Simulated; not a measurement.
# HfGe3O8: the cell at several levels of theory, part 2 of 3

The system is HfGe3O8 built on the tetragonal host prototype, a generated structure that needn't be the ground state.

Plane waves.

## Step 3: r2SCAN: cell and atoms

It starts from the cell of step 2.

input.yaml

```yaml
crystal:
  lattice:
    - [3.7038834039, 0.0, 0.0]
    - [0.0, 6.0727366509, 0.0]
    - [0.0, 0.0, 6.3351240427]
  atoms:
    - { symbol: Hf, position: [0.5, 0.0, 0.5527348062] }
    - { symbol: Ge, position: [0.0, 0.7466888436, -0.0653217979] }
    - { symbol: O, position: [0.5, 0.7253626939, 0.3965453244] }
    - { symbol: O, position: [0.0, 0.0, 0.0931819494] }
    - { symbol: O, position: [0.0, 0.0, 0.6858267976] }
    - { symbol: O, position: [0.5, 0.7427711863, 0.8311642641] }
    - { symbol: Ge, position: [0.5, 0.5, 0.5742872592] }
    - { symbol: Ge, position: [0.0, 0.2533111564, -0.0653217979] }
    - { symbol: O, position: [0.5, 0.2746373061, 0.3965453244] }
    - { symbol: O, position: [0.0, 0.5, 0.0926390346] }
    - { symbol: O, position: [0.0, 0.5, 0.6765545718] }
    - { symbol: O, position: [0.5, 0.2572288137, 0.8311642641] }
kpoints:
  mp_grid: { grid: [6, 4, 4] }
hamiltonian:
  xc: r2scan
scf:
  occupations: { method: fermi_dirac, width: 0.02 }
relax:
  f_tol: 0.005
  cell: {}
```

Log:

```text
Engine: dft, x86_64-unknown-linux-gnu
Pseudopotentials: kind: paw
Pseudopotential: Hf, paw, valence charge 26, recommended cutoff 500 eV (meta_gga), Hf.paw
Pseudopotential: Ge, paw, valence charge 14, recommended cutoff 500 eV (meta_gga), Ge.paw
Pseudopotential: O, paw, valence charge 6, recommended cutoff 500 eV (meta_gga), O.paw
Functional definition: r2SCAN
  parameter k0 = 0.174
  parameter k1 = 0.065
  parameter a1 = 4.9479
  exchange = r2scan_x(k0 = k0, k1 = k1, a1 = a1)
  correlation = r2scan_c
Crystal: 12 atoms, lattice volume = 142.494 Å³
Basis set: ecut = 500 eV, 3601 PW (Γ), exchange–correlation on 120×180×192 points (64 copies of the dense FFT grid, shifted against one another)
Bands: 70, of which v1, the nominal top of the filled ones, is band 58 counted from 1 (57 counted from 0)
Symmetry: 4 space group operations
Space group: Pmm2 (ITA 25), of the structure as read, at distance tolerance 5.2e-5 Å
k-points: 36 of 96 (time reversal used)
Non-local potential: Hf, projectors of the file, l = 0: 3, l = 1: 2, l = 2: 2, l = 3: 3
Non-local potential: Ge, projectors of the file, l = 0: 2, l = 1: 2, l = 2: 3, l = 3: 1
Non-local potential: O, projectors of the file, l = 0: 2, l = 1: 2, l = 2: 1
PAW form: soft (Blöchl's): semilocal exchange-correlation on the pseudo side does not see the compensation charge
PAW frozen core: Hf, regenerated for the run's functional (the file was generated under x = pbe(κ = 0.804, μ = 0.2195149727645171), c = pbe(β = 0.06672455060314922))
PAW frozen core: Ge, regenerated for the run's functional (the file was generated under x = pbe(κ = 0.804, μ = 0.2195149727645171), c = pbe(β = 0.06672455060314922))
PAW frozen core: O, regenerated for the run's functional (the file was generated under x = pbe(κ = 0.804, μ = 0.2195149727645171), c = pbe(β = 0.06672455060314922))
PAW one-centre angular grid: Hf, 974 points (default); XC on 160 Gauss nodes
PAW one-centre angular grid: Ge, 590 points (default); XC on 160 Gauss nodes
PAW one-centre angular grid: O, 302 points (default); XC on 160 Gauss nodes
Initial density: superposition of atomic densities (neutral atoms: chi_scale 0, normalization atom), corrected by the library's trained network
Initial wavefunctions: pseudopotential atomic-orbital guess
Functional: x = r2scan, c = r2scan; τ floored in thin density (d = 2e-4 eV/Å³)
SCF iter   1: F=—  HF=-33193.979707 eV  |F-HF|=—  |Δ(HF+E_count)|=         —  Δρ=1.09e-2  dr2=1.25e-1  dr2_τ=5.94e-1  ethr=1.77e-3  ⟨swp⟩=6.2  Hψ=9174  notcnv=0  defer=23
preconditioner: auto → Resta (q_TF=auto, 2.636 Å⁻¹)  ε∞=3.6  [insulator: Δε(μ)=2.734 eV  Ē_g=20.798 eV  σ=0.020 eV  W_gap=1.00  n_scr=42 (ndim 8)  ℏωp=33.2 eV  f_vac=0.128  D(μ)=0.00/eV (n_scr^D=0)  ε∞_Penn≈3.6]
SCF iter   2: F=—  HF=-33194.175171 eV  |F-HF|=—  |Δ(HF+E_count)|=   1.95e-1  Δρ=5.99e-3  dr2=3.11e-2  dr2_τ=3.16e-3  ethr=1.08e-4  ⟨swp⟩=2.7  Hψ=5314  notcnv=0  defer=202
SCF iter   3: F=—  HF=-33194.175222 eV  |F-HF|=—  |Δ(HF+E_count)|=   5.09e-5  Δρ=2.88e-3  dr2=5.82e-3  dr2_τ=7.08e-4  ethr=2.68e-5  ⟨swp⟩=2.0  Hψ=3664  notcnv=0  defer=94
automatic band count: iteration 3 solves 67 bands in place of 70: the levels show a gap, and the empty bands left out lie too high to hold charge; the band table lists the bands solved (type scf.n_extra_bands for more)
SCF iter   4: F=—  HF=-33194.175018 eV  |F-HF|=—  |Δ(HF+E_count)|=   2.05e-4  Δρ=6.36e-4  dr2=4.88e-4  dr2_τ=1.22e-4  ethr=5.01e-6  ⟨swp⟩=2.0  Hψ=4636  notcnv=0  defer=94
SCF iter   5: F=—  HF=-33194.175056 eV  |F-HF|=—  |Δ(HF+E_count)|=   3.82e-5  Δρ=2.20e-4  dr2=4.50e-5  dr2_τ=7.47e-6  ethr=4.21e-7  ⟨swp⟩=2.0  Hψ=3555  notcnv=0  defer=94
SCF iter   6: F=—  HF=-33194.175020 eV  |F-HF|=—  |Δ(HF+E_count)|=   3.55e-5  Δρ=9.80e-5  dr2=1.08e-5  dr2_τ=1.54e-6  ethr=3.88e-8  ⟨swp⟩=2.0  Hψ=3722  notcnv=0  defer=94
SCF iter   7: F=—  HF=-33194.175024 eV  |F-HF|=—  |Δ(HF+E_count)|=   3.99e-6  Δρ=2.62e-5  dr2=8.27e-7  dr2_τ=1.07e-7  ethr=9.29e-9  ⟨swp⟩=2.0  Hψ=3600  notcnv=0  defer=94
SCF iter   8: F=—  HF=-33194.175024 eV  |F-HF|=—  |Δ(HF+E_count)|=   7.40e-8  Δρ=1.25e-5  dr2=1.99e-7  dr2_τ=2.22e-8  ethr=7.13e-10  ⟨swp⟩=2.0  Hψ=4259  notcnv=0  defer=94
SCF iter   9: F=-33194.175024 eV  HF=-33194.175024 eV  |F-HF|=3.96e-9  |Δ(HF+E_count)|=   4.75e-8  Δρ=3.44e-6  dr2=1.54e-8  dr2_τ=1.85e-9  ethr=8.62e-11  ⟨swp⟩=5.0  Hψ=8310  notcnv=0
SCF 1 converged in 9 iterations: F = -33194.175024 eV  dr2 = 1.54e-8
relax step   1: F+E_penalty+E_count = -33194.17502446 eV  Δ(F+E_penalty+E_count) = +0.000e0 eV  max|allowed force component| = 6.341e-1 eV/Å  Δτ_max = 0.0000 Å  P = -7.594 GPa  Ω = 142.494 Å³  (9 SCF iters, dr2 threshold 1.00e-7 eV, accepted)
[... from here on, the SCF cycles and remarks between the steps are left out ...]
relax step   2: F+E_penalty+E_count = -33194.36325197 eV  Δ(F+E_penalty+E_count) = -1.882e-1 eV  max|allowed force component| = 5.119e-1 eV/Å  Δτ_max = 0.0977 Å  P = -1.835 GPa  Ω = 132.842 Å³  energy of the carried Pulay correction = +6.144e-3 eV  (8 SCF iters, dr2 threshold 1.20e-6 eV, accepted)
relax step   3: F+E_penalty+E_count = -33194.41181313 eV  Δ(F+E_penalty+E_count) = -4.856e-2 eV  max|allowed force component| = 5.482e-1 eV/Å  Δτ_max = 0.0822 Å  P = +2.943 GPa  Ω = 125.550 Å³  energy of the carried Pulay correction = +1.108e-2 eV  (8 SCF iters, dr2 threshold 1.20e-6 eV, accepted)
relax step   4: F+E_penalty+E_count = -33194.43352480 eV  Δ(F+E_penalty+E_count) = -2.171e-2 eV  max|allowed force component| = 2.532e-1 eV/Å  Δτ_max = 0.0437 Å  P = +0.668 GPa  Ω = 128.182 Å³  energy of the carried Pulay correction = +9.268e-3 eV  (7 SCF iters, dr2 threshold 1.20e-6 eV, accepted)
relax step   5: F+E_penalty+E_count = -33194.45183058 eV  Δ(F+E_penalty+E_count) = -1.831e-2 eV  max|allowed force component| = 1.656e-1 eV/Å  Δτ_max = 0.0636 Å  P = -0.539 GPa  Ω = 127.035 Å³  energy of the carried Pulay correction = +1.005e-2 eV  (7 SCF iters, dr2 threshold 1.20e-6 eV, accepted)
relax step   6: F+E_penalty+E_count = -33194.46118552 eV  Δ(F+E_penalty+E_count) = -9.355e-3 eV  max|allowed force component| = 9.209e-2 eV/Å  Δτ_max = 0.0402 Å  P = +0.030 GPa  Ω = 125.374 Å³  energy of the carried Pulay correction = +1.120e-2 eV  (7 SCF iters, dr2 threshold 1.20e-6 eV, accepted)
relax step   7: F+E_penalty+E_count = -33194.46247299 eV  Δ(F+E_penalty+E_count) = -1.287e-3 eV  max|allowed force component| = 7.042e-2 eV/Å  Δτ_max = 0.0072 Å  P = +0.107 GPa  Ω = 125.134 Å³  energy of the carried Pulay correction = +1.137e-2 eV  (6 SCF iters, dr2 threshold 5.30e-7 eV, accepted)
relax step   8: F+E_penalty+E_count = -33194.46359132 eV  Δ(F+E_penalty+E_count) = -1.118e-3 eV  max|allowed force component| = 3.173e-2 eV/Å  Δτ_max = 0.0204 Å  P = +0.090 GPa  Ω = 125.104 Å³  energy of the carried Pulay correction = +1.139e-2 eV  (7 SCF iters, dr2 threshold 3.10e-7 eV, accepted)
relax step   9: F+E_penalty+E_count = -33194.46375265 eV  Δ(F+E_penalty+E_count) = -1.613e-4 eV  max|allowed force component| = 3.272e-2 eV/Å  Δτ_max = 0.0038 Å  P = +0.017 GPa  Ω = 125.143 Å³  energy of the carried Pulay correction = +1.136e-2 eV  (6 SCF iters, dr2 threshold 7.70e-8 eV, accepted)
relax step  10: F+E_penalty+E_count = -33194.46380559 eV  Δ(F+E_penalty+E_count) = -5.294e-5 eV  max|allowed force component| = 1.312e-2 eV/Å  Δτ_max = 0.0030 Å  P = +0.031 GPa  Ω = 125.127 Å³  energy of the carried Pulay correction = +1.138e-2 eV  (6 SCF iters, dr2 threshold 6.69e-8 eV, accepted)
relax step  11: F+E_penalty+E_count = -33194.46379701 eV  Δ(F+E_penalty+E_count) = +8.582e-6 eV  max|allowed force component| = 9.209e-3 eV/Å  Δτ_max = 0.0017 Å  P = -0.046 GPa  Ω = 125.166 Å³  energy of the carried Pulay correction = +1.135e-2 eV  (6 SCF iters, dr2 threshold 2.59e-8 eV, accepted)
relax step  12: F+E_penalty+E_count = -33194.46382532 eV  Δ(F+E_penalty+E_count) = -2.831e-5 eV  max|allowed force component| = 8.620e-4 eV/Å  Δτ_max = 0.0004 Å  P = +0.003 GPa  Ω = 125.136 Å³  energy of the carried Pulay correction = +1.137e-2 eV  (5 SCF iters, dr2 threshold 1.87e-8 eV, accepted)
relax step  13: F+E_penalty+E_count = -33194.45111194 eV  Δ(F+E_penalty+E_count) = +1.271e-2 eV  max|allowed force component| = 1.311e-3 eV/Å  Δτ_max = 0.0000 Å  P = +0.036 GPa  Ω = 125.136 Å³  stress off target by 5.08e-2 GPa  SCF on the basis re-selected at this cell (its energy is not comparable with the rows above)  (7 SCF iters)
relax step  14: F+E_penalty+E_count = -33194.45109502 eV  Δ(F+E_penalty+E_count) = +1.692e-5 eV  max|allowed force component| = 2.795e-3 eV/Å  Δτ_max = 0.0002 Å  P = -0.014 GPa  Ω = 125.160 Å³  energy of the carried Pulay correction = -1.777e-5 eV  (5 SCF iters, dr2 threshold 6.46e-9 eV, accepted)
relax step  15: F+E_penalty+E_count = -33194.45112676 eV  Δ(F+E_penalty+E_count) = -3.175e-5 eV  max|allowed force component| = 2.802e-3 eV/Å  Δτ_max = 0.0000 Å  P = -0.014 GPa  Ω = 125.160 Å³  stress off target by 3.94e-2 GPa  SCF on the basis re-selected at this cell (its energy is not comparable with the rows above)  (4 SCF iters)
basis re-selected at this cell: Δ(F+E_penalty+E_count) = -3.175e-5 eV, ΔP = -0.000 GPa vs the last step (what re-selecting the basis moved, of the pressure what is left beyond the Pulay correction that the steps carried, after the strain that the cell walked since its last selection, with what the two solves' SCF thresholds leave and, on support functions, any second-order correction that the steps lacked; it is no measure of the basis error at this ecutwfc). This SCF's stress stands 3.94e-2 GPa from its target on what of the cell is left free (relax.cell.stress_tol is 5.00e-2 GPa) and its largest allowed force component is 2.80e-3 eV/Å (relax.f_tol is 5.00e-3 eV/Å): within both
SCF converged after 4 iterations
Free energy (F): -33194.451127 eV
Harris-Foulkes:  -33194.451127 eV  (|F-HF|=0.00e0)
Internal energy: -33194.451127 eV  (E = F + TS)
E sigma→0 (E₀):  -33194.451127 eV
Fermi energy:    11.130307 eV
--- Per-component energies (eV) ---
  E_band       = -487.304396
  E_kinetic    = 2175.377827
  E_local      = -15264.430440  (includes V_loc(G=0)·N_el)
  E_nonlocal   = 414.054712
  E_hartree    = 6668.486613
  E_xc         = -1076.155005
  E_vxc        = -1339.751413  (∫ρ·V_xc dr)
  E_paw        = -14357.655180  (= ΣΔE_a)
  E_vpaw       = 111.273685  (= ΣTr[D̂ρ^β])
  E_aug_tail   = 0.008356  (compensation charges beyond the density's cutoff)
  E_vtau       = 79.189478  (kinetic-family band-sum trace: ∫τ·v_τ [+ j·A + Jᵃ·Aᵃ] dr)
  E_ewald      = -11750.946707
  E_core_change = -3.191303  (= ΣΔE_core)
  E_smearing   = -0.000000  (= −TS)
  E_closure    = -0.000000  (closes the sum)
  Σ components = -33194.451127   (vs F -33194.451127, Δ=0.00e0)
--- Forces (eV/Å), atoms counted from 1 ---
  atom   1  Hf     0.00000000     0.00000000     0.00227645
  atom   2  Ge    -0.00000000    -0.00027703    -0.00255674
  atom   3  O      0.00000000     0.00001739    -0.00103333
  atom   4  O      0.00000000     0.00000000     0.00140302
  atom   5  O      0.00000000     0.00000000    -0.00017531
  atom   6  O      0.00000000    -0.00029963    -0.00042268
  atom   7  Ge     0.00000000     0.00000000     0.00279775
  atom   8  Ge    -0.00000000     0.00027703    -0.00255674
  atom   9  O      0.00000000    -0.00001739    -0.00103333
  atom  10  O      0.00000000     0.00000000     0.00058906
  atom  11  O      0.00000000     0.00000000     0.00108477
  atom  12  O     -0.00000000     0.00029963    -0.00042268
  max |Σ_I F_I| component: 4.97e-5 eV/Å
--- Stress (GPa, compression-positive) ---
       -0.039421       0.000000       0.000000
        0.000000      -0.002702       0.000000
        0.000000       0.000000      -0.001143
  P = ⅓ Tr σ = -0.0144 GPa (-0.144 kbar)
--- Band table (eV; the first three rows and the last of 36) ---
  k-point 0: bands = ["-51.7461", "-20.0719", "-20.0522", "-19.8719", "-15.1063", "-15.0515", "-14.9799", "-14.8827", "-14.8779", "-14.8561", "-14.8506", "-14.7653", "-14.6982", "-14.6685", "-14.6156", "-14.5948", "-14.3452", "-14.3145", "-14.2500", "-10.9870", "-9.3037", "-9.0144", "-8.5739", "-8.2704", "-7.7737", "-7.3714", "-7.1638", "-0.0864", "-0.0746", "-0.0619", "-0.0450", "-0.0402", "-0.0286", "-0.0214", "1.9592", "3.4340", "3.4481", "3.8341", "4.5747", "4.8959", "5.2765", "5.3307", "5.4637", "5.4918", "6.6835", "7.1318", "7.2343", "7.5299", "7.8938", "8.1080", "8.2310", "8.4469", "8.5173", "8.7598", "9.1675", "9.2657", "9.6243", "9.6912", "12.3624", "13.7893", "14.3958", "16.4298", "17.0340", "17.3971", "18.3529", "19.0351", "19.1585", "20.0068", "20.3908", "20.9323"]
[... 3 lines left out ...]
--- Relaxed structure (13 steps of the walk, 13 accepted, 2 SCFs on fresh bases) ---
  F+E_penalty+E_count = -33194.45112676 eV   max|allowed force component| = 2.802e-3 eV/Å   (the final SCF, on the basis selected at the relaxed cell)
  cell:  # Å, volume = 125.1601 Å³
    - [3.5592521716077155, 0.0, 0.0]
    - [0.0, 6.174797791694079, 0.0]
    - [0.0, 0.0, 5.694875967444493]
  atoms:
    - { symbol: Hf, position: [0.5000000000000001, 5.897732523566845e-20, 0.5222945377267159] }
    - { symbol: Ge, position: [4.603952893866269e-36, 0.7482328226299166, -0.041428445705168515] }
    - { symbol: O, position: [0.5000000000000001, 0.7235661631233525, 0.3636868726711923] }
    - { symbol: O, position: [4.603952893866269e-36, 5.897732523566845e-20, 0.13594231052218347] }
    - { symbol: O, position: [4.603952893866269e-36, 5.897732523566845e-20, 0.6873221701609337] }
    - { symbol: O, position: [0.5000000000000001, 0.747081462215336, 0.8408478881072127] }
    - { symbol: Ge, position: [0.5000000000000001, 0.5, 0.5498518616900122] }
    - { symbol: Ge, position: [4.603952893866269e-36, 0.2517671773700833, -0.041428445705168515] }
    - { symbol: O, position: [0.5000000000000001, 0.2764338368766473, 0.3636868726711923] }
    - { symbol: O, position: [4.603952893866269e-36, 0.5, 0.11502252406336216] }
    - { symbol: O, position: [4.603952893866269e-36, 0.5, 0.6633539656903206] }
    - { symbol: O, position: [0.5000000000000001, 0.2529185377846638, 0.8408478881072127] }
```

Run time: 44 s. Hardware: 1 × NVIDIA H100 80GB HBM3 with 2 threads of AMD EPYC 7R13 (Zen 3), shared host; peak host memory 1.3 GiB.

Ionic steps:

| step | energy change (meV/atom) | largest force (eV/Å) | pressure (GPa) | volume (Å³/atom) |
| --- | --- | --- | --- | --- |
| 1 | 0.0 | 0.6341 | -7.59 | 11.875 |
| 2 | -15.7 | 0.5119 | -1.83 | 11.070 |
| 3 | -19.7 | 0.5482 | 2.94 | 10.463 |
| 4 | -21.5 | 0.2532 | 0.67 | 10.682 |
| 5 | -23.1 | 0.1656 | -0.54 | 10.586 |
| 6 | -23.8 | 0.0921 | 0.03 | 10.448 |
| 7 | -24.0 | 0.0704 | 0.11 | 10.428 |
| 8 | -24.0 | 0.0317 | 0.09 | 10.425 |
| 9 | -24.1 | 0.0327 | 0.02 | 10.429 |
| 10 | -24.1 | 0.0131 | 0.03 | 10.427 |
| 11 | -24.1 | 0.0092 | -0.05 | 10.430 |
| 12 | -24.1 | 0.0009 | 0.00 | 10.428 |
| 13 | -23.0 | 0.0013 | 0.04 | 10.428 |
| 14 | -23.0 | 0.0028 | -0.01 | 10.430 |
| 15 | -23.0 | 0.0028 | -0.01 | 10.430 |

Step 13 solves the same cell on a plane-wave basis chosen anew, so the energy can jump there without a move.

The table lists every geometry solved, with passes on a fresh basis, whose energies don't compare exactly with the rows above.

Edges and angles are those of the input's own cell, so that the axes keep their names.

|  | before | after | change |
| --- | --- | --- | --- |
| a (Å) | 3.704 | 3.559 | -3.90 % |
| b (Å) | 6.073 | 6.175 | +1.68 % |
| c (Å) | 6.335 | 5.695 | -10.11 % |
| α (°) | 90.000 | 90.000 | +0.00 % |
| β (°) | 90.000 | 90.000 | +0.00 % |
| γ (°) | 90.000 | 90.000 | +0.00 % |
| volume (Å³/atom) | 11.875 | 10.430 | -12.16 % |
| shortest distance (Å) | 1.772 | 1.741 | -1.79 % |
| space group | Pmm2 | Pmm2 | same |

[end of part 2 of 3]
